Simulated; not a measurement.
**CdAs: one candidate structure**

Aim: relax CdAs from this start, HCl type (Cmc2_1, No. 36), and see where it ends.

Method: DFT PBE, scalar-relativistic, plane waves, PAW.

### Step 1. The system as given

Symmetry: Cmc2_1, No. 36, orthorhombic system. The conventional cell has a = 6.473 Å, b = 5.615 Å, c = 5.971 Å, α = 90.00°, β = 90.00°, γ = 90.00°. Cd (site symmetry m) is surrounded by 1 As at 1.39 Å. As (site symmetry m) is surrounded by 1 Cd at 1.39 Å.

Coordinates:

```
Cd As
1.0
     3.23669   -2.80773    0.00000
     3.23669    2.80773    0.00000
     0.00000    0.00000    5.97108
Cd As
2 2
Direct
  0.91900 0.08100 0.83000
  0.08100 0.91900 0.33000
  0.75000 0.25000 0.00000
  0.25000 0.75000 0.50000
```

### Step 2. Probe: one point at the start

File input.yaml:

```yaml
crystal:
  lattice:
    - [3.2366939281, -2.8077277972, 0.0]
    - [3.2366939281, 2.8077277972, 0.0]
    - [0.0, 0.0, 5.9710751848]
  atoms:
    - { symbol: Cd, position: [0.919, 0.081, 0.83] }
    - { symbol: Cd, position: [0.081, 0.919, 0.33] }
    - { symbol: As, position: [0.75, 0.25, 0.0] }
    - { symbol: As, position: [0.25, 0.75, 0.5] }
basis:
  ecutwfc: 420
kpoints:
  mp_grid: { grid: [4, 4, 4] }
hamiltonian:
  xc: pbe
scf:
  occupations: { method: gaussian, width: 0.1 }
  lower_state_search: "off"
output:
  forces: true
  stress: true
  eigenvalues: true
```

Launch:

```console
$ dft run input.yaml --threads 1 --pin off --max-ram 2560MiB --backend cpu --events-out ev --progress --plain --runs-dir out
```

The program printed, cut to the lines that bear on the results:

```text
[...]
SCF converged after 10 iterations
Free energy (F): -26150.697760 eV
[...]
E sigma→0 (E₀):  -26150.682170 eV
Entropy (-TS):   -0.031180 eV (-7.795 meV/atom)
Fermi energy:    8.421353 eV
[...]
--- Forces (eV/Å), atoms counted from 1 ---
  atom   1  Cd     0.00000000  -107.07071641  -114.79952679
  atom   2  Cd     0.00000000   107.07071641  -114.79952679
  atom   3  As     0.00000000   107.66199615   114.79952923
  atom   4  As     0.00000000  -107.66199615   114.79952923
[...]
--- Stress (GPa, compression-positive) ---
       -1.194914       0.000000       0.000000
        0.000000     300.782132       0.000000
        0.000000       0.000000     348.073738
  P = ⅓ Tr σ = 215.8870 GPa (2158.870 kbar)
--- Band table (eV; the first three rows and the last of 21) ---
[...]
```

It took 18 s on 1 thread of Intel Xeon at 2.50GHz (Skylake/Cascade Lake), shared host; peak memory 0.38 GiB.

The probe gives pressure 215.9 GPa, largest force 157.38 eV/Å, gap on this mesh none (metal). Stress or forces are large, so a loose relaxation on a coarse mesh comes first.

(Continued in part 2 of 4.)
